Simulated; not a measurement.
# V2CoO4 (C2/m): electronic structure

Aim: bands, density of states, charges and moments of V2CoO4 (C2/m) at its relaxed cell.

Computed with an electronic-structure code (DFT PBE+U (U_eff = 3.2 eV on V 3d, 3.3 eV on Co 3d), scalar-relativistic, plane waves, PAW, unless a step's input says otherwise).

## (1) The structure to begin with

The structure is monoclinic, space group C2/m (No. 12). Conventional cell: a = 10.464 Å, b = 6.033 Å, c = 6.005 Å, α = 90.00°, β = 124.96°, γ = 90.00°. Around V (site symmetry -1) lie 6 O at 2.02 to 2.07 Å. V (site symmetry 2/m) has 6 O at 2.01 to 2.06 Å as nearest neighbours. V (site symmetry 2/m) is surrounded by 6 O at 2.02 to 2.10 Å. Co (site symmetry m) is surrounded by 4 O at 2.00 to 2.01 Å. O (site symmetry 1) has 1 Co at 2.01 Å and 3 V at 2.02 to 2.06 Å as nearest neighbours. O (site symmetry m) has 1 Co at 2.01 Å and 3 V at 2.02 to 2.10 Å as nearest neighbours. O (site symmetry m) has 1 Co at 2.00 Å and 3 V at 2.01 to 2.07 Å as nearest neighbours.

Cell or atoms stand a little off a more symmetric structure (Fd-3m at a tolerance of 0.3 Å), so results at this geometry aren't those of that ideal crystal.

Coordinates:

```cif
data_structure
_symmetry_space_group_name_H-M 'P 1'
_symmetry_Int_Tables_number 1
_cell_length_a 6.0438
_cell_length_b 6.0390
_cell_length_c 6.0328
_cell_angle_alpha 60.034
_cell_angle_beta 60.060
_cell_angle_gamma 59.604
_cell_volume 155.34
loop_
_atom_site_label
_atom_site_type_symbol
_atom_site_fract_x
_atom_site_fract_y
_atom_site_fract_z
_atom_site_occupancy
V1 V 0.62500 0.62500 0.62500 1
V2 V 0.12500 0.62500 0.62500 1
V3 V 0.62500 0.62500 0.12500 1
V4 V 0.62500 0.12500 0.62500 1
Co1 Co 0.25005 0.25018 0.24988 1
Co2 Co 0.99995 0.99982 0.00012 1
O1 O 0.39136 0.38223 0.38439 1
O2 O 0.40770 0.85417 0.86906 1
O3 O 0.39136 0.38223 0.84202 1
O4 O 0.87466 0.40645 0.85944 1
O5 O 0.84230 0.39583 0.38094 1
O6 O 0.85864 0.86777 0.86561 1
O7 O 0.37534 0.84355 0.39056 1
O8 O 0.85864 0.86777 0.40798 1
```

Starting moments: V 1.69; Co -2.69 μB.

## (2) Bands and density of states at the final cell

File input.yaml:

```yaml
crystal:
  lattice:
    - [0.0080440976, 4.2577868567, 4.2893697536]
    - [4.2543601077, 0.0114708467, 4.2860545539]
    - [4.2658309543, 4.2658309544, 0.0]
  atoms:
    - { symbol: V, position: [0.625, 0.625, 0.625], spin: 1.69 }
    - { symbol: V, position: [0.125, 0.625, 0.625], spin: 1.69 }
    - { symbol: V, position: [0.625, 0.625, 0.125], spin: 1.69 }
    - { symbol: V, position: [0.625, 0.125, 0.625], spin: 1.69 }
    - { symbol: Co, position: [0.2500540541, 0.2501838619, 0.249881042], spin: -2.69 }
    - { symbol: Co, position: [-5.40541e-05, -0.0001838619, 0.000118958], spin: -2.69 }
    - { symbol: O, position: [0.3913571216, 0.3822315915, 0.3843919523] }
    - { symbol: O, position: [0.4077033845, 0.8541719073, 0.8690623541] }
    - { symbol: O, position: [0.3913571216, 0.3822315915, 0.8420193347] }
    - { symbol: O, position: [0.8746645214, 0.4064542376, 0.8594406205] }
    - { symbol: O, position: [0.8422966155, 0.3958280927, 0.3809376459] }
    - { symbol: O, position: [0.8586428784, 0.8677684085, 0.8656080477] }
    - { symbol: O, position: [0.3753354786, 0.8435457624, 0.3905593795] }
    - { symbol: O, position: [0.8586428784, 0.8677684085, 0.4079806653] }
basis:
  ecutwfc: 420
  ecutrho_ratio: 4
kpoints:
  mp_grid: { grid: [4, 4, 4] }
  band_path:
    path:
      - [[0.0, 0.0, 0.0], [0.37372756, 0.37372756, 0.74745512]]
      - [[0.62627244, 0.62627244, 0.25254488], [0.5, 0.5, 0.0], [0.0, 0.0, 0.0], [0.0, 0.5, 0.0], [0.24980261, 0.74980261, 0.49960523]]
      - [[-0.24980261, 0.25019739, 0.50039477], [-0.5, 0.0, 0.0], [0.0, 0.0, 0.0]]
      - [[0.0, 0.5, 0.5], [0.0, 0.0, 0.0], [0.5, 0.5, 0.5]]
    npoints: 10
hamiltonian:
  xc: pbe
  hubbard:
    sites:
      - { species: V, l: d, u_eff: 3.25 }
      - { species: Co, l: d, u_eff: 3.3 }
scf:
  occupations: { method: gaussian, width: 0.05 }
  lower_state_search: "off"
  n_extra_bands: 50
output:
  forces: true
  stress: true
  eigenvalues: true
  populations: true
  hubbard: { sites: [{ species: V, l: d }, { species: Co, l: d }] }
  dos: { projected: true, de: 0.02, nscf_kmesh: { grid: [6, 6, 6] } }
  bader: false
magnetization:
  spin_polarized: true
checkpoint:
  read: start.run
  write: ck
  compress: false
  write_wavefunctions: false
  write_every: 100000
```

It reads its starting density from start.run, saved by an earlier run on this cell.

The run is started by

```bash
$ dft run input.yaml --threads 4 --pin off --max-ram 10240MiB --backend cpu --events-out ev --progress --plain --runs-dir out
```

The log of the run:

```text
Warning: checkpoint.read: spin seed differs: saved cfea52b90f65…, current 3f1ce313dbe8…; the loaded state replaces the seed-built initial guess (but the starting_ns of a DFT+U solve that opens without the state's occupation matrices), so the run may converge into the producing seed's basin, or, where the symmetry group that follows from this deck's starting moments and starting_ns does not hold the saved magnetisation, lose that magnetisation at its first build. Where atoms have moved since the state was saved, this difference can also decide whether moments are moved with them. A self-consistent run of this deck without the state starts from its starting moments and, under a DFT+U term, its starting_ns
Warning: RAYON_NUM_THREADS=4 ignored (pool sized by the plan → 4); use --threads N
V: projections on atomic orbitals take those of the free atom [Ne] 3s2 3p6 3d3 4s2, of charge +0.00 (hamiltonian.pseudopotentials.projection_atoms); the dataset's partial waves leave at most 5.8e-7 of an orbital's norm unspanned inside its sphere
Co: projections on atomic orbitals take those of the free atom [Ne] 3s2 3p6 3d7 4s2, of charge +0.00 (hamiltonian.pseudopotentials.projection_atoms); the dataset's partial waves leave at most 1.4e-6 of an orbital's norm unspanned inside its sphere
O: projections on atomic orbitals take those of the free atom [He] 2s2 2p4, of charge +0.00 (hamiltonian.pseudopotentials.projection_atoms); the dataset's partial waves leave at most 1.9e-8 of an orbital's norm unspanned inside its sphere
scf.n_extra_bands = 50 over 67 filled bands (N_el = 134.0): the run solves 117 bands
Engine: dft, x86_64-unknown-linux-gnu
Pseudopotentials: kind: paw
Pseudopotential: V, paw, valence charge 13, recommended cutoff 420 eV (normal), V.paw
Pseudopotential: Co, paw, valence charge 17, recommended cutoff 420 eV (normal), Co.paw
Pseudopotential: O, paw, valence charge 6, recommended cutoff 420 eV (normal), O.paw
Functional definition: PBE
  parameter kappa = 0.804
  parameter beta = 0.06672455060314922
  exchange = pbe_x(kappa = kappa, mu = beta*pi^2/3)
  correlation = pbe_c(beta = beta)
Crystal: 14 atoms, lattice volume = 155.336 Å³
Basis set: ecut = 420 eV, 3055 PW (Γ), exchange–correlation on 90×90×90 points (8 copies of the dense FFT grid, shifted against one another)
Bands: 117, of which v1, the nominal top of the filled ones, is band 67 counted from 1 (66 counted from 0)
Symmetry: 4 space group operations
Space group: C2/m (ITA 12), of the structure as read, at distance tolerance 5.4e-5 Å
Magnetic group: BNS 12.58 (UNI 65), of the structure as read, at distance tolerance 5.4e-5 Å
k-points: 24 of 64
Non-local potential: V, projectors of the file, l = 0: 3, l = 1: 2, l = 2: 3, l = 3: 1
Non-local potential: Co, projectors of the file, l = 0: 3, l = 1: 2, l = 2: 3, l = 3: 1
Non-local potential: O, projectors of the file, l = 0: 2, l = 1: 2, l = 2: 1
PAW form: soft (Blöchl's): semilocal exchange-correlation on the pseudo side does not see the compensation charge
PAW one-centre angular grid: V, 590 points (default); XC on 64 Gauss nodes
PAW one-centre angular grid: Co, 590 points (default); XC on 64 Gauss nodes
PAW one-centre angular grid: O, 110 points (default); XC on 64 Gauss nodes
Initial density: read from a saved state, or passed on in memory by an earlier SCF of this step, an earlier step, the calling program or the single point that the run made first
Stability of the state it starts from, as read at its close in the collinear treatment: not read negative (Ritz values of 1 − χ₀K, real part plus size of imaginary part, from 0.034 to 0.040, by its mixing steps under the symmetry group of the SCF that read it); its run was given moments
Starting moments: Σ|m| = 12.14 μB on 6 of 14 sites; this step starts from the density that it was given
Initial wavefunctions: pseudopotential atomic-orbital guess
Functional: x = pbe(κ = 0.804, μ = 0.2195149727645171), c = pbe(β = 0.06672455060314922)
iter 1 solved again at ethr=3.26e-8 eV; its pass at ethr=3.10e-3 eV (dr2=4.37e-5 eV) is discarded
SCF iter   1: F=—  HF=-26437.492631 eV  |F-HF|=—  |Δ(HF+E_count)|=         —  Δρ=2.91e-7 (↑2.91e-7 ↓2.13e-7)  dr2=2.36e-10  dr2_m=1.21e-11  M=2.000 μB ∫|m|=13.782 μB  β_m=0.30  ethr=3.26e-8  ⟨swp⟩=5.0  Hψ=37238  notcnv=0  defer=5
eigensolver tolerance schedule: the retry pair's looser diagonalisation over-reported the residual by 185206.71 of it (diagonalisation noise at an unbounded share of the residual, at the tolerance the schedule requests for it); recorded, not acted on — ethr = c·dr2/N_el stays at c = 1.0e-1
preconditioner: auto → Resta (q_TF=auto, 2.662 Å⁻¹)  ε∞=4.0  [insulator: Δε(μ)=1.817 eV  Ē_g=15.985 eV  σ=0.050 eV  W_gap=1.00  n_scr=58 (ndim 8)  ℏωp=27.6 eV  f_vac=0.038  D(μ)=0.00/eV (n_scr^D=0)  ε∞_Penn≈4.0]
spin=Collinear: Resta preconditioning applied to the charge; magnetization (m = ρ↑ − ρ↓) channel mixes plain (no charge-response kernel on spin).
SCF iter   2: F=-26437.492629 eV  HF=-26437.492629 eV  |F-HF|=6.91e-11  |Δ(HF+E_count)|=   2.05e-6  Δρ=2.31e-7 (↑2.31e-7 ↓1.25e-7)  dr2=1.18e-10  dr2_m=7.45e-12  M=2.000 μB ∫|m|=13.782 μB  ethr=1.00e-12  ⟨swp⟩=9.0  Hψ=23281  notcnv=0
SCF 1 converged in 2 iterations: F = -26437.492629 eV  dr2 = 1.18e-10
NSCF: frozen V_eff on 94 k-points
NSCF: frozen V_eff on 68 k-points
SCF converged after 2 iterations
Magnetization: 2.0000 μB (68.0000 up, 66.0000 down)
Absolute magnetization: 13.7736 μB (∫|ρ↑−ρ↓|, with the PAW one-centre terms)
Spin contamination: 5.8584 ħ² per cell (⟨S²⟩ above its minimum at these occupations)
Per-site moments (μB) at R_I (Å): [(1.5373997168161022, 0.8326189353693384), (1.5321290394719838, 0.8302797115046111), (1.5373997168161029, 0.8326189353693387), (1.5396236299490444, 0.8339993313675825), (-2.4448402134658016, 0.8251958636261342), (-2.444840213465802, 0.8251958636261338), (-0.05058301205801595, 0.8302508962191512), (-0.05361866646440039, 0.827913986802621), (-0.05058301205801546, 0.8302508962191512), (-0.043810962212362935, 0.8251958636261338), (-0.05361866646439965, 0.8279139868026207), (-0.05058301205801541, 0.830250896219151), (-0.04381096221236246, 0.8251958636261342), (-0.0505830120580156, 0.8302508962191512)]
Free energy (F): -26437.492629 eV
Harris-Foulkes:  -26437.492629 eV  (|F-HF|=6.91e-11)
Internal energy: -26437.492629 eV  (E = F + TS)
E sigma→0 (E₀):  -26437.492629 eV
Fermi energy:    11.360461 eV
--- Per-component energies (eV) ---
  E_band       = -1615.573832
  E_kinetic    = 3619.354526
  E_local      = -14321.069035  (includes V_loc(G=0)·N_el)
  E_nonlocal   = 1134.486089
  E_hartree    = 5922.831459
  E_xc         = -1417.524622
  E_vxc        = -1807.825859  (∫ρ·V_xc dr)
  E_hubbard    = 8.178032  (on-site DFT+U / exact-exchange correction)
  E_vhub       = -28.946381  (the Hubbard potential's part of the band-sum identity)
  E_paw        = -8752.936765  (= ΣΔE_a)
  E_vpaw       = -2057.257205  (= ΣTr[D̂ρ^β])
  E_aug_tail   = 0.020782  (compensation charges beyond the density's cutoff)
  E_ewald      = -12630.833096
  E_smearing   = -0.000000  (= −TS)
  E_closure    = -0.000000  (closes the sum)
  Σ components = -26437.492629   (vs F -26437.492629, Δ=0.00e0)
--- Forces (eV/Å), atoms counted from 1 ---
  atom   1  V      0.00000000     0.00000000     0.00000000
  atom   2  V      0.00000000     0.00000000    -0.00000000
  atom   3  V      0.00000000     0.00000000     0.00000000
  atom   4  V      0.00000000    -0.00000000    -0.00000000
  atom   5  Co    -0.00130890     0.00130890    -0.00055516
  atom   6  Co     0.00130890    -0.00130890     0.00055516
  atom   7  O      0.00083459    -0.00164766     0.00036974
  atom   8  O     -0.00086126     0.00086126     0.00022191
  atom   9  O      0.00164766    -0.00083459     0.00036974
  atom  10  O     -0.00053326     0.00053326    -0.00195745
  atom  11  O      0.00086126    -0.00086126    -0.00022191
  atom  12  O     -0.00083459     0.00164766    -0.00036974
  atom  13  O      0.00053326    -0.00053326     0.00195745
  atom  14  O     -0.00164766     0.00083459    -0.00036974
  max |Σ_I F_I| component: 0.00e0 eV/Å
--- Stress (GPa, compression-positive) ---
       -0.006753       0.002792      -0.003046
        0.002792      -0.006753       0.003046
       -0.003037       0.003037       0.011599
  P = ⅓ Tr σ = -0.0006 GPa (-0.006 kbar)
--- Band table (eV; the first three rows and the last of 48) ---
  k-point 0 ↑: bands = ["-82.7122", "-82.7118", "-54.4469", "-54.4105", "-54.3938", "-54.3862", "-46.0587", "-46.0586", "-46.0582", "-46.0581", "-46.0536", "-46.0531", "-28.4888", "-28.4215", "-28.4131", "-28.3760", "-28.3549", "-28.3436", "-28.2925", "-28.2421", "-28.0981", "-28.0296", "-27.9844", "-27.9800", "-8.3989", "-7.2854", "-7.2656", "-7.2038", "-7.1930", "-7.0642", "-7.0597", "-6.9928", "2.9678", "4.2646", "4.3496", "4.3961", "5.0607", "5.3266", "5.3394", "6.0803", "6.0952", "6.4267", "6.4352", "6.4928", "6.5834", "6.7702", "6.7970", "7.1221", "7.1369", "7.1737", "7.8857", "7.9288", "7.9487", "8.3599", "8.3836", "8.3945", "8.4042", "8.4079", "9.2100", "9.2108", "9.3029", "9.4191", "9.5046", "9.5262", "9.5574", "9.6288", "10.2124", "10.2869", "12.3661", "12.4524", "12.7872", "12.8855", "12.9317", "12.9375", "12.9501", "13.5857", "13.5990", "13.6076", "13.9159", "14.7839", "14.8393", "14.8746", "14.9091", "14.9192", "14.9771", "15.0007", "15.0161", "18.1072", "18.4136", "18.4232", "18.4434", "19.0809", "19.1031", "19.1426", "21.6338", "22.6717", "22.7301", "23.2468", "23.3980", "23.4408", "23.4500", "24.4983", "24.5755", "25.4181", "26.3781", "26.4746", "26.5547", "27.6693", "27.7014", "27.8094", "28.1165", "28.2638", "29.0729", "29.2911", "29.4263", "29.4286", "29.4511"]
[... 3 lines left out ...]
Occupation matrices written to <dir>
--- Löwdin populations: 14 sites ---
  site symbol       q [e]    m [muB]
     0      V     11.6725     1.9689
     1      V     11.6705     1.9672
     2      V     11.6725     1.9689
     3      V     11.6785     1.9752
     4     Co     15.7764    -2.6336
     5     Co     15.7764    -2.6336
     6      O      6.8918    -0.0770
     7      O      6.8900    -0.0808
     8      O      6.8918    -0.0770
     9      O      6.8980    -0.0695
    10      O      6.8900    -0.0808
    11      O      6.8918    -0.0770
    12      O      6.8980    -0.0695
    13      O      6.8918    -0.0770
  spilling = 0.004552 (of n_electrons = 134.000000)
--- Occupation matrices: 6 shells (run DFT+U table (all-electron-ortho-atomic); ε = 8.18e-4) ---
  V0 d_3D: site group Ci (-1)
  V0 d_3D up     Tr n = 2.6087  λ = 0.127 0.251 0.266 0.981 0.983  [xz 0.61 (T2g 0.99) Ag(1.00) | x2-y2 0.58 (Eg 0.99) Ag(1.00) | z2 0.58 (Eg 0.97) Ag(1.00) | yz 0.95 (T2g 0.97) Ag(1.00) | xy 0.61 (T2g 1.00) Ag(1.00)]
  V0 d_3D dn     Tr n = 0.6581  λ = 0.067 0.074 0.087 0.207 0.223  [yz 0.84 (T2g 1.00) Ag(1.00) | xy 0.57 (T2g 1.00) Ag(1.00) | xz 0.69 (T2g 0.99) Ag(1.00) | z2 0.54 (Eg 0.99) Ag(1.00) | x2-y2 0.55 (Eg 1.00) Ag(1.00)]
  V1 d_3D: site group C2h (2/m)
  V1 d_3D up     Tr n = 2.6073  λ = 0.127 0.254 0.265 0.974 0.988  [xz 0.50 (T2g 0.99) Bg(1.00) | x2-y2 0.99 (Eg 0.99) Bg(1.00) | z2 0.97 (Eg 0.97) Ag(1.00) | xy 0.96 (T2g 0.97) Ag(1.00) | xz 0.50 (T2g 1.00) Ag(1.00)]
  V1 d_3D dn     Tr n = 0.6583  λ = 0.066 0.075 0.087 0.205 0.225  [xy 0.90 (T2g 1.00) Ag(1.00) | xz 0.45 (T2g 1.00) Ag(1.00) | xz 0.49 (T2g 0.99) Bg(1.00) | x2-y2 0.99 (Eg 0.99) Bg(1.00) | z2 1.00 (Eg 1.00) Ag(1.00)]
  V2 d_3D: site group Ci (-1)
  V2 d_3D up     Tr n = 2.6087  λ = 0.127 0.251 0.266 0.981 0.983  [yz 0.61 (T2g 0.99) Ag(1.00) | x2-y2 0.58 (Eg 0.99) Ag(1.00) | z2 0.58 (Eg 0.97) Ag(1.00) | xz 0.95 (T2g 0.97) Ag(1.00) | xy 0.61 (T2g 1.00) Ag(1.00)]
  V2 d_3D dn     Tr n = 0.6581  λ = 0.067 0.074 0.087 0.207 0.223  [xz 0.84 (T2g 1.00) Ag(1.00) | xy 0.57 (T2g 1.00) Ag(1.00) | yz 0.69 (T2g 0.99) Ag(1.00) | z2 0.54 (Eg 0.99) Ag(1.00) | x2-y2 0.55 (Eg 1.00) Ag(1.00)]
  V3 d_3D: site group C2h (2/m)
  V3 d_3D up     Tr n = 2.6171  λ = 0.136 0.239 0.279 0.980 0.981  [xy 0.85 (T2g 0.99) Ag(1.00) | z2 0.98 (Eg 0.98) Ag(1.00) | x2-y2 0.98 (Eg 0.98) Bg(1.00) | xz 0.43 (T2g 1.00) Ag(1.00) | xz 0.49 (T2g 0.98) Bg(1.00)]
  V3 d_3D dn     Tr n = 0.6586  λ = 0.067 0.071 0.092 0.198 0.231  [xz 0.50 (T2g 1.00) Bg(1.00) | xz 0.49 (T2g 1.00) Ag(1.00) | xy 0.97 (T2g 0.99) Ag(1.00) | z2 0.99 (Eg 0.99) Ag(1.00) | x2-y2 1.00 (Eg 1.00) Bg(1.00)]
  Co4 d_3D: site group Cs (m)
  Co4 d_3D up     Tr n = 2.3206  λ = 0.110 0.113 0.117 0.990 0.991  [xz 0.50 (T2 1.00) A''(1.00) | xy 0.97 (T2 1.00) A'(1.00) | xz 0.49 (T2 1.00) A'(1.00) | 2× x2-y2 0.50 (E 1.00) A'(0.50)]
  Co4 d_3D dn     Tr n = 4.9691  λ = 0.992 0.992 0.992 0.996 0.996  [3× xy 0.33 (T2 1.00) A'(0.67) | 2× x2-y2 0.50 (E 1.00) A'(0.50)]
  Co5 d_3D: site group Cs (m)
  Co5 d_3D up     Tr n = 2.3206  λ = 0.110 0.113 0.117 0.990 0.991  [xz 0.50 (T2 1.00) A''(1.00) | xy 0.97 (T2 1.00) A'(1.00) | xz 0.49 (T2 1.00) A'(1.00) | 2× x2-y2 0.50 (E 1.00) A'(0.50)]
  Co5 d_3D dn     Tr n = 4.9691  λ = 0.992 0.992 0.992 0.996 0.996  [3× xy 0.33 (T2 1.00) A'(0.67) | 2× x2-y2 0.50 (E 1.00) A'(0.50)]
  Tr n, λ and their labels are of the run-group-symmetrised matrices; stabiliser: 4 of 8 elements of G0×{1,Θ} (closed), max defect 3.9e-15 at τ = 1.7e-4
```

Wall time 92 s (4 threads of Intel Xeon at 2.70GHz, shared host); peak memory 2.6 GiB.

Result: volume 11.095 Å³/atom, pressure 0.00 GPa, gap on the mesh 1.82 eV, moments in the atoms' spheres V 1.54, 1.53; Co -2.44; O -0.05 μB.

Levels next to the Fermi level at the named points, in eV from the valence-band top:

```csv
point,filled,empty
Γ ↑,-0.82 -0.24 -0.17,1.92 2.00 2.34
C ↑,-0.37 -0.18 -0.11,2.08 2.09 2.11
C2 ↑,-0.37 -0.18 -0.11,2.08 2.09 2.11
Y2 ↑,-0.35 -0.18 -0.09,2.05 2.09 2.16
M2 ↑,-0.45 -0.26 -0.05,1.97 1.98 2.12
D ↑,-0.37 -0.26 0.00,1.89 2.06 2.16
D2 ↑,-0.37 -0.26 0.00,1.89 2.06 2.16
A ↑,-0.30 -0.23 -0.13,1.82 2.20 2.24
L2 ↑,-0.25 -0.16 -0.13,1.95 2.00 2.21
V2 ↑,-0.48 -0.20 -0.12,1.94 2.19 2.20
Γ ↓,-1.08 -1.08 -1.05,2.38 2.42 2.90
C ↓,-1.82 -1.64 -1.61,2.94 3.11 3.32
C2 ↓,-1.82 -1.64 -1.61,2.94 3.11 3.32
Y2 ↓,-1.98 -1.71 -1.64,2.92 3.03 3.36
M2 ↓,-1.64 -1.42 -1.40,2.79 2.94 3.26
D ↓,-1.83 -1.74 -1.73,3.04 3.20 3.21
D2 ↓,-1.83 -1.74 -1.73,3.04 3.20 3.21
A ↓,-1.61 -1.39 -1.38,2.76 2.96 3.32
L2 ↓,-2.00 -1.70 -1.67,2.98 3.05 3.44
V2 ↓,-1.56 -1.40 -1.36,2.75 2.94 3.32
```

Highest filled and lowest empty level along the path:

```
distance (1/Å)  highest filled (eV)  lowest empty (eV)
          0.00                -0.17               1.92
          0.23                -0.17               1.94
          0.47                -0.16               2.00
          0.70                -0.12               2.06
          0.80                -0.11               2.08
          0.88                -0.10               2.06
          0.96                -0.09               2.05
          1.04                -0.09               2.05
          1.26                -0.13               2.00
          1.48                -0.15               1.94
          1.70                -0.16               1.92
          1.90                -0.15               1.92
          2.09                -0.10               1.93
          2.29                -0.06               1.96
          2.47                -0.05               1.97
          2.62                -0.05               1.96
          2.78                -0.02               1.93
          2.93                 0.00               1.89
          3.04                -0.02               1.86
          3.19                -0.07               1.83
          3.35                -0.12               1.82
          3.52                -0.13               1.82
          3.71                -0.16               1.85
          3.90                -0.16               1.90
          4.09                -0.17               1.92
          4.24                -0.13               1.93
          4.46                -0.14               1.92
          4.68                -0.16               1.91
          4.89                -0.17               1.92
          5.09                -0.17               1.93
          5.28                -0.14               1.94
          5.47                -0.12               1.94
```

Counts of states by energy window, in eV from the valence-band top:

| from | to | up | down | O 2p | V 3d | Co 3d |
| --- | --- | --- | --- | --- | --- | --- |
| -7 | -6 | 0.91 | 1.00 | 1.10 | 0.38 | 0.30 |
| -6 | -5 | 5.06 | 7.93 | 7.37 | 1.41 | 3.41 |
| -5 | -4 | 5.12 | 5.66 | 7.02 | 1.41 | 1.87 |
| -4 | -3 | 8.75 | 6.95 | 11.62 | 2.19 | 1.42 |
| -3 | -2 | 4.04 | 7.91 | 7.75 | 0.79 | 3.09 |
| -2 | -1 | 4.07 | 4.55 | 3.67 | 1.01 | 3.77 |
| -1 | 0 | 7.90 | 0.00 | 1.91 | 5.19 | 0.63 |
| 0 | 1 | 0.03 | 0.00 | 0.01 | 0.02 | 0.00 |
| 1 | 2 | 0.76 | 0.00 | 0.07 | 0.63 | 0.04 |
| 2 | 3 | 7.82 | 1.33 | 0.67 | 4.57 | 3.51 |
| 3 | 4 | 2.62 | 3.58 | 0.57 | 3.87 | 1.20 |
| 4 | 5 | 6.94 | 9.12 | 2.20 | 12.07 | 0.43 |

The projection uses the shells of the potentials' files: it has no valence p orbitals on Co, so such weight is missing from the shares.

The shells' filling, with natural orbitals sorted by occupation:

```csv
shell,channel,electrons,over 0.8,0.2 to 0.8,under 0.2
V 3d (atom 1),up,2.61,2,2,1
V 3d (atom 1),down,0.66,0,2,3
V 3d (atom 2),up,2.61,2,2,1
V 3d (atom 4),up,2.62,2,2,1
V 3d (atom 4),down,0.66,0,1,4
Co 3d (atom 5),up,2.32,2,0,3
Co 3d (atom 5),down,4.97,5,0,0
```

Spin moments on the atoms, as numbers (put along z; the direction is arbitrary without spin–orbit coupling):

```csv
atom,x (μB),y (μB),z (μB)
V1,0.00,0.00,1.54
V2,0.00,0.00,1.53
V3,0.00,0.00,1.54
V4,0.00,0.00,1.54
Co5,0.00,0.00,-2.44
Co6,0.00,0.00,-2.44
O7,0.00,0.00,-0.05
O8,0.00,0.00,-0.05
O9,0.00,0.00,-0.05
O11,0.00,0.00,-0.05
O12,0.00,0.00,-0.05
O14,0.00,0.00,-0.05
```

## (3) What came out

| quantity | value |
| --- | --- |
| pressure | 0.00 GPa |
| gap | 1.82 eV on the path, indirect |
| spin moments in spheres | V 1.54, 1.53; Co -2.44; O -0.05 μB |

In words: Only this one magnetic order is considered here. The gap on the path is indirect, 1.82 eV, with the valence top at D and the conduction bottom at A; the top 0.3 eV of the valence band is led by V 3d (66 % of the projected weight, then O 2p with 28 %), the lowest 0.3 eV of the conduction band by V 3d (83 % of the projected weight). With a Hubbard U or exact exchange the result depends on the state in which the open shell ends, and a lower one can't be excluded.
